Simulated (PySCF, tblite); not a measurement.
# C6H9FO: geometry, infrared bands and NMR shifts

What infrared bands and NMR shifts should C6H9FO (`F[C@@H]1COCC12CC2`) show?

Computed with tblite 0.8.0 and PySCF 2.14.0, with density-fitted response routines of our own, on a single molecule in the gas phase. Atoms count from 0, in the outputs and in this text.

## 1. The molecule as given

17 atoms, charge 0, multiplicity 1; geometry from: force field or distance geometry start.

Bonds of the start (Å): F0–C1 1.39, C1–C2 1.52, C2–O3 1.39, O3–C4 1.41, C4–C5 1.50, C5–C6 1.51, C6–C7 1.50, C5–C1 1.49, C7–C5 1.49, C1–H8 1.09, C2–H9 1.11, C2–H10 1.11, C4–H11 1.10, C4–H12 1.11, C6–H13 1.12, C6–H14 1.11, C7–H15 1.09, C7–H16 1.12.

## 2. Geometry optimisation with GFN2-xTB

Job settings and geometry (Å):

```
{"job": {"kind": "relax", "xc": "GFN2-xTB", "basis": "xTB"}, "charge": 0, "multiplicity": 1}
F     -0.641600     1.964400    -0.616200
C     -0.717900     0.599000    -0.835500
C     -1.941100     0.078300    -0.093800
O     -1.625100    -1.251600     0.154100
C     -0.302700    -1.256800     0.636400
C      0.355200    -0.126500    -0.093200
C      1.357500     0.764400     0.594100
C      1.788800    -0.157200    -0.508000
H     -0.746900     0.400400    -1.905500
H     -2.869400     0.164100    -0.698000
H     -2.036500     0.572900     0.894700
H     -0.259500    -1.048000     1.718100
H      0.233800    -2.187700     0.359100
H      1.520600     0.463800     1.661500
H      1.428100     1.841400     0.325700
H      2.093600     0.233500    -1.473600
H      2.356300    -1.042400    -0.130000
```

Launch:

```sh
$ OMP_NUM_THREADS=1 python probes_run.py task.json out
```

One launch serves the whole session: the jobs run in the order shown.

**Question.** This job is followed by: GFN2-xTB harmonic vibrations, gas phase; GIAO PBE0/pcSseg-1 NMR shielding, non-relativistic, gas phase. What will the session give for the following? strongest single infrared mode (GFN2-xTB); zero-point energy (GFN2-xTB); 13C shifts against TMS (PBE0/pcSseg-1); 1H shifts against TMS (PBE0/pcSseg-1); 19F shifts against CFCl3 (PBE0/pcSseg-1); 17O shifts against H2O (PBE0/pcSseg-1); surface potential, least and greatest.

As calculated:

| quantity | value |
| --- | --- |
| strongest single infrared mode (GFN2-xTB) | 992 cm⁻¹, 64 km/mol |
| zero-point energy (GFN2-xTB) | 87.4 kcal/mol |
| 13C shifts against TMS (PBE0/pcSseg-1) | 102.4, 79.4, 79.4, 29.9, 20.2, 7.1 ppm |
| 1H shifts against TMS (PBE0/pcSseg-1) | 4.86, 4.69, 4.23, 4.05, 3.66, 1.16, 0.82, 0.80, 0.42 ppm |
| 19F shifts against CFCl3 (PBE0/pcSseg-1) | -208.7 ppm |
| 17O shifts against H2O (PBE0/pcSseg-1) | 56.7 ppm |
| surface potential, least and greatest | -1.44 V and 0.90 V |

The optimisation took 79 steps and gained 0.460 eV; among the close pairs (by a distance rule), C6–H13 changed most, from 1.121 to 1.079 Å. All 45 modes are real, so the xTB geometry is a minimum. The strongest single mode, at 992 cm⁻¹, has its largest shares on C2, O3, H12 and H9 (the list is cut at 4 atoms). GFN2-xTB is a fitted tight-binding method: band positions and strengths are rough. Its intensities can rank the bands wrongly. C1 (sp3 CH bonded to F) lies farthest downfield among carbon, at 102.4 ppm; deshielded by the electronegative neighbour. H8 (hydrogen on an sp3 CH bonded to F) lies farthest downfield among hydrogen, at 4.86 ppm; its carbon carries F, which withdraws density. At PBE0/pcSseg-1: Shielding is most anisotropic at O3 (span 173 ppm, paramagnetic term -117 ppm).

Wall-clock with 17 atoms in the input: PBE0/pcSseg-1 NMR shielding in PySCF, 58 s, on one thread of Arm Neoverse N1. The hosts were shared with other jobs.
